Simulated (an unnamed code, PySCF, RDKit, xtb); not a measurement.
# CH2GeO: from the formula to a structure

Given the formula CH2GeO and nothing else, which arrangement of the atoms is the most stable in the gas at 298.15 K, and what are its properties?

The funnel: GFN2-xTB relaxations, single points with a density functional, relaxations at r2SCAN-D4/def2-TZVP, harmonic vibrations, and a last energy at a higher level. All values are calculated.

7 further runs of the same task are left out: 7 set aside as unsound or not needed.

**1. Possible bonding patterns**

A program enumerates the bonding patterns with one Lewis structure each (two rings at most, one unusual centre or charged pair), with their diastereomers. O–O, O–halogen and N–halogen bonds and N–N–N chains are not drawn. That gives 16 candidates.

c078 [CH]#[Ge][OH]; c190 [CH]1=[Ge-][OH+]1; c222 [CH]1=[GeH][O]1; c419 [CH2]=[Ge]=[O]; c463 O=[C]=[GeH2]; c495 O=[CH][GeH]; c507 [CH2]1[O][Ge]1; c581 [C+]#[GeH-][OH]; c619 O[CH]=[Ge]; c663 [CH2]1[O][Ge]1 (triplet); c825 [C]1[O][GeH2]1; c840 O=[CH][GeH] (triplet); c844 O[CH]=[Ge] (triplet); c862 [C]1[O][GeH2]1 (triplet); c951 O[C]#[GeH]; c982 [CH+]=[GeH-]=[O].

Candidates are built by distance geometry, with a force field where one applies, in up to four conformers (letters a to d). 6 starts with atoms placed at random are added, to find patterns that the rules miss.

**2. Search with GFN2-xTB**

All 22 starts are relaxed the same way. One of them, c844a (enumerated, embedded by distance geometry and UFF), in full:

File start.xyz:

```xyz
5
c844a
C     -0.530992    -1.825387     0.796309
Ge     0.745293    -2.292832    -0.053672
O     -0.921170    -0.506983     0.488848
H     -1.714170    -0.111841     0.947288
H     -1.143767    -2.431057     1.508806
```

On the command line:

```
$ xtb start.xyz --gfn 2 --opt --uhf 2
```

Log (excerpt; [...] marks lines left out):

```text
* xtb version 6.7.1
[...]
          :  # basis functions                  20          :
[...]
          :  # electrons                        16          :
[...]
          :  Hamiltonian                  GFN2-xTB          :
[...]
          :  net charge                          0          :
          :  unpaired electrons                  2          :
[...]
   *** convergence criteria satisfied after 14 iterations ***
[...]
   *** GEOMETRY OPTIMIZATION CONVERGED AFTER 11 ITERATIONS ***
[...]
   *** convergence criteria satisfied after 3 iterations ***
[...]
         ::                     SUMMARY                     ::
         :::::::::::::::::::::::::::::::::::::::::::::::::::::
         :: total energy              -9.019744389831 Eh    ::
         :: gradient norm              0.000442042164 Eh/a0 ::
         :: HOMO-LUMO gap              0.794754455835 eV    ::
         ::.................................................::
         :: SCC energy                -9.070326862783 Eh    ::
         :: -> isotropic ES            0.011829879554 Eh    ::
         :: -> anisotropic ES          0.001347659638 Eh    ::
         :: -> anisotropic XC          0.000365640552 Eh    ::
         :: -> dispersion             -0.002042560390 Eh    ::
         :: repulsion energy           0.050582472951 Eh    ::
         :: add. restraining           0.000000000000 Eh    ::
         :: total charge               0.000000000000 e     ::
         :::::::::::::::::::::::::::::::::::::::::::::::::::::
[...]
         9        1.0000           -0.2370819              -6.4513 (HOMO)
        10        0.0000           -0.2078752              -5.6566 (LUMO)
[...]
     #   Z          covCN         q      C6AA      α(0)
     1   6 C        2.667    -0.017    28.417     8.722
     2  32 Ge       0.892     0.078   287.497    36.266
     3   8 O        1.661    -0.342    19.763     6.001
     4   1 H        0.805     0.287     0.762     1.371
     5   1 H        0.924    -0.006     3.158     2.779
[...]
     #   Z sym  total        # sym  WBO       # sym  WBO       # sym  WBO
 ---------------------------------------------------------------------------
     1   6 C    3.454 --     3 O    1.247     2 Ge   1.236     5 H    0.966
     2  32 Ge   1.364 --     1 C    1.236
     3   8 O    2.238 --     1 C    1.247     4 H    0.893
     4   1 H    0.918 --     3 O    0.893
     5   1 H    1.000 --     1 C    0.966
 ---------------------------------------------------------------------------
[...]
molecular dipole:
                 x           y           z       tot (Debye)
 q only:       -0.145      -0.085       0.150
   full:       -0.744       0.150       0.522       2.342
molecular quadrupole (traceless):
[...]
          | TOTAL ENERGY               -9.019744389831 Eh   |
          | GRADIENT NORM               0.000442042164 Eh/α |
          | HOMO-LUMO GAP               0.794754455835 eV   |
           -------------------------------------------------
[...]
```

**3. Distinct minima at GFN2-xTB**

22 of the 22 relaxations converged; 4 ended on a minimum already found. 18 distinct structures remain:

```csv
label,start,SMILES after,spin,energy (kcal/mol),note
c507a,drawn,[CH2]1[O][Ge]1,singlet,0.0,
c982a,drawn,[CH]1[O][GeH]1 ‡,singlet,33.4,bonds changed
c419a,drawn,[CH2]=[Ge]=[O],singlet,33.7,
c495a,drawn,O=[CH][GeH],singlet,35.6,
c463a,drawn,[O][C][GeH2] ‡,singlet,38.4,
c619a,drawn and random,O[CH]=[Ge],singlet,45.5,
c828,random,O[CH]=[Ge],singlet,46.4,
c190a,drawn,O[CH]=[Ge],singlet,46.4,bonds changed
c316,random,[CH][O][GeH] ‡,singlet,48.6,
c825a,drawn,[O][C][GeH2] ‡,singlet,52.9,bonds changed
c663a,drawn,[CH2]1[O][Ge]1,triplet,59.6,
c078a,drawn and random,[CH]#[Ge][OH],singlet,67.3,
c840a,drawn,O=[CH][GeH],triplet,69.1,
c844a,drawn,[OH][CH][Ge] ‡,triplet,81.6,
c869,random,[OH][C][GeH] ‡,singlet,84.5,
c862a,drawn,[O][C][GeH2] ‡,triplet,91.9,bonds changed
c752,random,[CH][OH][Ge] ‡,singlet,122.2,
c581a,drawn,[C][GeH][OH] ‡,singlet,125.9,
```

‡ marks the bonded skeleton alone, with all bonds drawn single: no Lewis structure was assigned that passes a check against the bond lengths.

GFN2-xTB has no spin polarisation, so it can't rank spin states and is rough for open shells.

**4. Screening with a density functional**

A choice of the minima (the low ones first, few conformers of a pattern, up to a cap) and the lowest that fell apart get a single point at r2SCAN-D4/def2-SVP on the tight-binding geometry, and one at HF/STO-3G for comparison. The lowest singlets are also tried as triplets at the same geometry (label ending in t). The first, c507a:

File input.yaml:

```yaml
crystal:
  periodic: [false, false, false]
  atoms:
    - {symbol: C, position_ang: [-1.019821, -1.408097, 0.953479]}
    - {symbol: Ge, position_ang: [0.912649, -1.253701, 0.909722]}
    - {symbol: O, position_ang: [-0.308423, -1.611433, -0.293444]}
    - {symbol: H, position_ang: [-1.683898, -0.548327, 0.898069]}
    - {symbol: H, position_ang: [-1.535449, -2.311815, 1.270303]}
basis:
  gaussian: {orbitals: def2-SVP}
hamiltonian: {xc: {name: r2SCAN}, dispersion: d4}
scf: {lower_state_search: "off"}
```

On the command line:

```
$ dft run input.yaml --threads 2 --pin off --max-ram 4350MiB --events-out events.jsonl --progress --plain --runs-dir runs
```

Log (excerpt; [...] marks lines left out):

```text
Warning: RAYON_NUM_THREADS=2 ignored (pool sized by the plan → 2); use --threads N
Functional definition: r2SCAN
  name "r2SCAN"
[...]
768 factors; their error is unknown
[...]
mean field -59622.09653984 eV, -2191.0716345304 hartree, gradient 3.4e-6 eV, S^2 0.000000; 0 other end points of the search recorded, 0 dependent functions left out
reference -59622.09654746 eV, -2191.0716348106 hartree; 24, 24 occupied and 46, 46 virtual orbitals, 768 factors
Total energy: -59622.11388371 eV, -2191.0722719062 hartree
Checks for a lower state left out: stability, starts, cluster_reference, orbital_swaps, neighbouring_geometries, increment
```

It took 2.2 s on 2 threads of Intel Xeon at 2.50GHz (Skylake/Cascade Lake), shared host.

Relative energies in kcal/mol, each column from its lowest structure that stays in one piece:

```csv
label,SMILES,spin,GFN2-xTB,HF/STO-3G,r2SCAN-D4/def2-SVP
c507a,[CH2]1[O][Ge]1,singlet,0.0,0.0,0.0
c982a,[CH]1[O][GeH]1 ‡,singlet,33.4,42.7,15.4
c495a,O=[CH][GeH],singlet,35.6,39.1,19.0
c419a,[CH2]=[Ge]=[O],singlet,33.7,76.7,33.3
c495at,O=[CH][GeH],triplet,–,–,43.4
c507at,[CH2]1[O][Ge]1,triplet,–,–,55.8
c982at,[CH]1[O][GeH]1 ‡,triplet,–,–,81.0
```

‡ marks the bonded skeleton alone, with all bonds drawn single: no Lewis structure was assigned that passes a check against the bond lengths.

**5. Refinement at r2SCAN-D4/def2-TZVP**

3 candidates are relaxed at r2SCAN-D4/def2-TZVP (chosen among the lowest in one piece). The first, c507a:

input.yaml: that of step 4 with these lines changed.

```diff
@@ -9,4 +9,5 @@
 basis:
-  gaussian: {orbitals: def2-SVP}
+  gaussian: {orbitals: def2-TZVP}
+scf: {lower_state_search: "off"}
+relax: {f_tol: 0.003}
 hamiltonian: {xc: {name: r2SCAN}, dispersion: d4}
-scf: {lower_state_search: "off"}
```

On the command line:

```
$ dft run input.yaml --threads 2 --pin off --max-ram 4350MiB --events-out events.jsonl --progress --plain --runs-dir runs
```

Log (excerpt; [...] marks lines left out):

```text
Warning: RAYON_NUM_THREADS=2 ignored (pool sized by the plan → 2); use --threads N
[...]
Functional definition: r2SCAN
  name "r2SCAN"
[...]
777 factors; their error is unknown
[...]
mean field -59632.95010480 eV, -2191.4704956861 hartree, gradient 3.4e-6 eV, S^2 0.000000; 0 other end points of the search recorded, 0 dependent functions left out
[...]
reference -59632.95011300 eV, -2191.4704959874 hartree; 24, 24 occupied and 98, 98 virtual orbitals, 777 factors
relax step   1: F+E_penalty+E_count = -59632.96744105 eV  Δ(F+E_penalty+E_count) = +0.000e0 eV  max|allowed force component| = 1.194e0 eV/Å  Δτ_max = 0.0000 Å  (19 SCF iters, accepted)
[...]
relax step   6: F+E_penalty+E_count = -59633.01534300 eV  Δ(F+E_penalty+E_count) = -3.340e-6 eV  max|allowed force component| = 3.077e-3 eV/Å  Δτ_max = 0.0004 Å  (24 SCF iters, accepted)
[...]
relax step   7: F+E_penalty+E_count = -59633.01534366 eV  Δ(F+E_penalty+E_count) = -6.623e-7 eV  max|allowed force component| = 1.140e-3 eV/Å  Δτ_max = 0.0002 Å  (24 SCF iters, accepted)
Total energy: -59633.01535190 eV, -2191.4728934729 hartree
Atom 0 at    -1.035443    -1.415774     0.922510 Å, force    -0.001140    -0.000005     0.000190 eV/Å
Atom 1 at     0.920232    -1.247469     0.937622 Å, force     0.000502     0.000065    -0.000015 eV/Å
Atom 2 at    -0.317333    -1.618462    -0.324058 Å, force     0.000265    -0.000064    -0.000261 eV/Å
Atom 3 at    -1.676420    -0.534995     0.912845 Å, force     0.000309    -0.001098     0.000293 eV/Å
Atom 4 at    -1.525979    -2.316673     1.289209 Å, force     0.000064     0.001102    -0.000207 eV/Å
Dipole moment:     0.125855     0.080096     0.328886 e Å
Checks for a lower state left out: stability, starts, cluster_reference, orbital_swaps, neighbouring_geometries, increment
```

It took 31 s on 2 threads of Intel Xeon at 2.50GHz (Skylake/Cascade Lake), shared host.

Energy change by step (eV): 0.0000, -0.0367, -0.0476, -0.0478, -0.0479, -0.0479, -0.0479.

After the run. Bond lengths: C1–Ge2 1.963 Å, C1–O3 1.453 Å, Ge2–O3 1.806 Å, C1–H4 1.089 Å, C1–H5 1.089 Å. Angles: C1–Ge2–O3 45.1°, Ge2–C1–O3 61.7°, C1–O3–Ge2 73.2°, Ge2–C1–H4 121.1°, Ge2–C1–H5 121.1°, O3–C1–H4 113.3°, O3–C1–H5 113.3°, H4–C1–H5 114.0°.

**6. The relaxed candidates**

```csv
label,spin,r2SCAN-D4/def2-SVP (kcal/mol),"r2SCAN-D4/def2-TZVP, relaxed (kcal/mol)",time,note
c507a,singlet,0.0,0.0,31 s,
c495a,singlet,19.0,19.0,60 s,same minimum as c982a
c982a,singlet,15.4,19.0,48 s,rearranged to O=[CH][GeH]
```

c507a: Bond lengths: C1–Ge2 1.963 Å, C1–O3 1.453 Å, Ge2–O3 1.806 Å, C1–H4 1.089 Å, C1–H5 1.089 Å. Angles: C1–Ge2–O3 45.1°, Ge2–C1–O3 61.7°, C1–O3–Ge2 73.2°, Ge2–C1–H4 121.1°, Ge2–C1–H5 121.1°, O3–C1–H4 113.3°, O3–C1–H5 113.3°, H4–C1–H5 114.0°.

c495a: Bond lengths: C1–Ge2 1.973 Å, C1–O3 1.231 Å, C1–H4 1.107 Å, Ge2–H5 1.595 Å. Angles: Ge2–C1–O3 87.7°, C1–Ge2–H5 88.0°, Ge2–C1–H4 152.0°, O3–C1–H4 120.2°. A long bond or contact: Ge2–O3 2.283 Å.

c982a: Bond lengths: C1–Ge2 1.973 Å, C1–O3 1.231 Å, C1–H4 1.107 Å, Ge2–H5 1.595 Å. Angles: Ge2–C1–O3 87.7°, C1–Ge2–H5 88.0°, Ge2–C1–H4 152.0°, O3–C1–H4 120.2°. A long bond or contact: Ge2–O3 2.284 Å.

**7. Vibrations and thermal terms**

The lowest few in one piece go on as finalists. Harmonic vibrations at r2SCAN-D4/def2-TZVP test each finalist and give the zero-point energy and the thermal terms. The first, c507a:

File input.yaml:

```yaml
crystal:
  periodic: [false, false, false]
  atoms:
    - symbol: C
      position_ang: [-1.035443, -1.415774, 0.922510]
    - symbol: Ge
      position_ang: [0.920232, -1.247469, 0.937622]
    - symbol: O
      position_ang: [-0.317333, -1.618462, -0.324058]
    - symbol: H
      position_ang: [-1.676420, -0.534995, 0.912845]
    - symbol: H
      position_ang: [-1.525979, -2.316673, 1.289209]
basis:
  gaussian:
    orbitals: def2-TZVP
phonons: {}
hamiltonian:
  xc: {name: r2SCAN}
  dispersion: d4
magnetization:
  spin_polarized: false
scf:
  lower_state_search: "off"
```

On the command line:

```
$ dft run input.yaml --threads 2 --pin off --max-ram 4350MiB --events-out events.jsonl --progress --plain --runs-dir runs
```

Log (excerpt; [...] marks lines left out):

```text
Warning: RAYON_NUM_THREADS=2 ignored (pool sized by the plan → 2); use --threads N
Functional definition: r2SCAN
  name "r2SCAN"
[...]
777 factors; their error is unknown
[...]
mean field -59632.99802073 eV, -2191.4722565642 hartree, gradient 3.8e-6 eV, S^2 0.000000; 0 other end points of the search recorded, 0 dependent functions left out
[...]
reference -59632.99802898 eV, -2191.4722568674 hartree; 24, 24 occupied and 98, 98 virtual orbitals, 777 factors
[...]
777 factors; their error is unknown
mean field -59632.99788598 eV, -2191.4722516120 hartree, gradient 4.3e-6 eV, S^2 0.000000; 0 other end points of the search recorded, 0 dependent functions left out
[...]
reference -59632.99789423 eV, -2191.4722519153 hartree; 24, 24 occupied and 98, 98 virtual orbitals, 777 factors
[...]
777 factors; their error is unknown
[...]
reference -59632.99800831 eV, -2191.4722561074 hartree; 24, 24 occupied and 98, 98 virtual orbitals, 777 factors
Total energy: -59633.01535468 eV, -2191.4728935751 hartree
Atom 0 at    -1.035443    -1.415774     0.922510 Å, force    -0.001150     0.000014     0.000271 eV/Å
Atom 1 at     0.920232    -1.247469     0.937622 Å, force     0.000441     0.000059    -0.000019 eV/Å
Atom 2 at    -0.317333    -1.618462    -0.324058 Å, force     0.000303    -0.000072    -0.000322 eV/Å
Atom 3 at    -1.676420    -0.534995     0.912845 Å, force     0.000329    -0.001119     0.000287 eV/Å
Atom 4 at    -1.525979    -2.316673     1.289209 Å, force     0.000078     0.001118    -0.000218 eV/Å
Dipole moment:     0.125854     0.080096     0.328885 e Å
Vibrations: 536.62 618.96 715.54 946.32 1074.86 1143.51 1474.21 3053.92 3140.68 cm⁻¹, zero-point energy 0.787586 eV
Checks for a lower state left out: stability, starts, cluster_reference, orbital_swaps, neighbouring_geometries, increment
```

It took 1.9 min on 2 threads of Intel Xeon at 2.50GHz (Skylake/Cascade Lake), shared host.

**8. Thermal terms of the finalists**

At 298.15 K and 1 atm, ideal gas, rigid rotor and harmonic oscillator:

```csv
label,SMILES,spin,point group,lowest mode (cm⁻¹),zero-point (kcal/mol),G − E (kcal/mol)
c507a,[CH2]1[O][Ge]1,singlet,Cs,537,18.2,1.7
c982a,O=[CH][GeH],singlet,C1,218,15.0,-2.3
```

Chiral structures get −RT ln 2 for their mirror image.

**9. Energies at the top level**

Each finalist gets a single point at CCSD(T)/def2-TZVPP.

c507a, CCSD(T)/def2-TZVPP:

File input.yaml:

```yaml
crystal:
  periodic: [false, false, false]
  atoms:
    - {symbol: C, position_ang: [-1.035443, -1.415774, 0.922510]}
    - {symbol: Ge, position_ang: [0.920232, -1.247469, 0.937622]}
    - {symbol: O, position_ang: [-0.317333, -1.618462, -0.324058]}
    - {symbol: H, position_ang: [-1.676420, -0.534995, 0.912845]}
    - {symbol: H, position_ang: [-1.525979, -2.316673, 1.289209]}
basis:
  gaussian:
    orbitals: def2-TZVPP
total_charge: 0
correlation:
  method: ccsd_t
  frozen_orbitals: {Ge: 9, O: 1, H: 0, C: 1}
```

On the command line:

```
$ dft run input.yaml --threads 2 --pin off --max-ram 4350MiB --events-out events.jsonl --progress --plain --runs-dir runs
```

Log (excerpt; [...] marks lines left out):

```text
Warning: RAYON_NUM_THREADS=2 ignored (pool sized by the plan → 2); use --threads N
Functional definition: HF
  name "HF"
[...]
870 factors; integrals over basis functions are off by at most 8.6e-4 eV
[...]
mean field -59572.68774161 eV, -2189.2558946861 hartree, gradient 2.7e-6 eV, S^2 0.000000; 0 other end points of the search recorded, 0 dependent functions left out
11 core orbitals not correlated: weight in the atoms' cores, before any rotation towards them, 1.000 or more for the frozen orbitals, at most 0.000 for the correlated occupied ones
reference -59572.68774161 eV, -2189.2558946861 hartree; 13, 13 occupied and 114, 114 virtual orbitals, 870 factors
second order -17.35848782 eV of doubles, -0.00000000 eV of singles
cycle   1  -16.80109538 eV  change    5.6e-1 eV  update   1.3e-1
[...]
cycle  11  -17.50456143 eV  change    1.5e-6 eV  update   2.9e-5
perturbative correction -0.81093260 eV, -0.0298012235 hartree
Total energy: -59591.00323565 eV, -2189.9289766773 hartree
```

It took 34 s on 2 threads of Intel Xeon at 2.50GHz (Skylake/Cascade Lake), shared host; peak memory 0.8 GiB.

**10. c982a at CCSD(T)/def2-TZVPP**

File input.yaml:

```yaml
crystal:
  periodic: [false, false, false]
  atoms:
    - {symbol: C, position_ang: [-2.494483, 0.744227, 0.137498]}
    - {symbol: Ge, position_ang: [-1.543890, -0.951355, 0.472739]}
    - {symbol: O, position_ang: [-2.111474, 1.121512, 1.244941]}
    - {symbol: H, position_ang: [-3.096438, 1.417487, -0.502944]}
    - {symbol: H, position_ang: [-2.904685, -1.531190, 1.069076]}
basis:
  gaussian:
    orbitals: def2-TZVPP
correlation:
  method: ccsd_t
  frozen_orbitals: {Ge: 9, O: 1, H: 0, C: 1}
```

On the command line:

```
$ dft run input.yaml --threads 2 --pin off --max-ram 4350MiB --events-out events.jsonl --progress --plain --runs-dir runs
```

Log (excerpt; [...] marks lines left out):

```text
Warning: RAYON_NUM_THREADS=2 ignored (pool sized by the plan → 2); use --threads N
Functional definition: HF
  name "HF"
[...]
873 factors; integrals over basis functions are off by at most 7.4e-4 eV
[...]
mean field -59572.11250627 eV, -2189.2347551771 hartree, gradient 1.5e-6 eV, S^2 0.000000; 0 other end points of the search recorded, 0 dependent functions left out
11 core orbitals not correlated: weight in the atoms' cores, before any rotation towards them, 1.000 or more for the frozen orbitals, at most 0.000 for the correlated occupied ones
reference -59572.11250627 eV, -2189.2347551771 hartree; 13, 13 occupied and 114, 114 virtual orbitals, 873 factors
second order -16.93481713 eV of doubles, -0.00000000 eV of singles
cycle   1  -16.50612992 eV  change    4.3e-1 eV  update   1.3e-1
[...]
cycle  13  -17.24408978 eV  change    7.7e-6 eV  update   1.2e-5
perturbative correction -0.79618762 eV, -0.0292593555 hartree
Total energy: -59590.15278367 eV, -2189.8977231435 hartree
```

Wall time 41 s (2 threads of Intel Xeon at 2.50GHz (Skylake/Cascade Lake), shared host); peak memory 0.8 GiB.

**11. Putting it together**

Energies in kcal/mol from c507a; G adds the thermal terms to the CCSD(T)/def2-TZVPP energy.

```csv
label,SMILES,spin,r2SCAN-D4/def2-TZVP,HF/def2-TZVPP,MP2/def2-TZVPP,CCSD(T)/def2-TZVPP,G,share at equilibrium,T1
c507a,[CH2]1[O][Ge]1,singlet,0.0,0.0,0.0,0.0,0.0,100.0 %,0.020
c982a,O=[CH][GeH],singlet,19.0,13.3,23.0,19.6,15.6,< 0.1 %,0.020
```

Lowest found: c507a, `[CH2]1[O][Ge]1`, a singlet of point group Cs. Bond lengths: C1–Ge2 1.963 Å, C1–O3 1.453 Å, Ge2–O3 1.806 Å, C1–H4 1.089 Å, C1–H5 1.089 Å. Angles: C1–Ge2–O3 45.1°, Ge2–C1–O3 61.7°, C1–O3–Ge2 73.2°, Ge2–C1–H4 121.1°, Ge2–C1–H5 121.1°, O3–C1–H4 113.3°, O3–C1–H5 113.3°, H4–C1–H5 114.0°.

```xyz
5

C    -1.0354   -1.4158    0.9225
Ge    0.9202   -1.2475    0.9376
O    -0.3173   -1.6185   -0.3241
H    -1.6764   -0.5350    0.9128
H    -1.5260   -2.3167    1.2892
```

**12. Density, orbitals and dipole (PBE0/def2-TZVPD)**

File input.yaml:

```yaml
crystal:
  periodic: [false, false, false]
  atoms:
    - {symbol: C, position_ang: [-1.035443, -1.415774, 0.922510]}
    - {symbol: Ge, position_ang: [0.920232, -1.247469, 0.937622]}
    - {symbol: O, position_ang: [-0.317333, -1.618462, -0.324058]}
    - {symbol: H, position_ang: [-1.676420, -0.534995, 0.912845]}
    - {symbol: H, position_ang: [-1.525979, -2.316673, 1.289209]}
basis:
  gaussian: {orbitals: def2-TZVPD}
hamiltonian: {xc: {name: PBE0}}
output: {forces: true, orbitals: {seedname: orbitals}}
```

On the command line:

```
$ dft run input.yaml --threads 2 --pin off --max-ram 4350MiB --events-out events.jsonl --progress --plain --runs-dir runs
```

Log (excerpt; [...] marks lines left out):

```text
Warning: RAYON_NUM_THREADS=2 ignored (pool sized by the plan → 2); use --threads N
Functional definition: PBE0
  name "PBE0"
[...]
886 factors; their error is unknown
[...]
mean field -59624.31307887 eV, -2191.1530908376 hartree, gradient 2.2e-5 eV, S^2 0.000000; 0 other end points of the search recorded, 0 dependent functions left out
[...]
reference -59624.31310942 eV, -2191.1530919601 hartree; 24, 24 occupied and 125, 125 virtual orbitals, 886 factors
Total energy: -59624.31310942 eV, -2191.1530919601 hartree
Atom 0 at    -1.035443    -1.415774     0.922510 Å, force     0.240131    -0.044410    -0.306473 eV/Å
Atom 1 at     0.920232    -1.247469     0.937622 Å, force    -0.151873    -0.024274    -0.054335 eV/Å
Atom 2 at    -0.317333    -1.618462    -0.324058 Å, force    -0.096082     0.062484     0.334347 eV/Å
Atom 3 at    -1.676420    -0.534995     0.912845 Å, force     0.006171    -0.023278     0.018819 eV/Å
Atom 4 at    -1.525979    -2.316673     1.289209 Å, force     0.001654     0.029478     0.007642 eV/Å
Dipole moment:     0.160938     0.088565     0.354958 e Å
```

It took 6.9 s on 2 threads of Intel Xeon at 2.50GHz (Skylake/Cascade Lake), shared host.

[end of part 1 of 2]
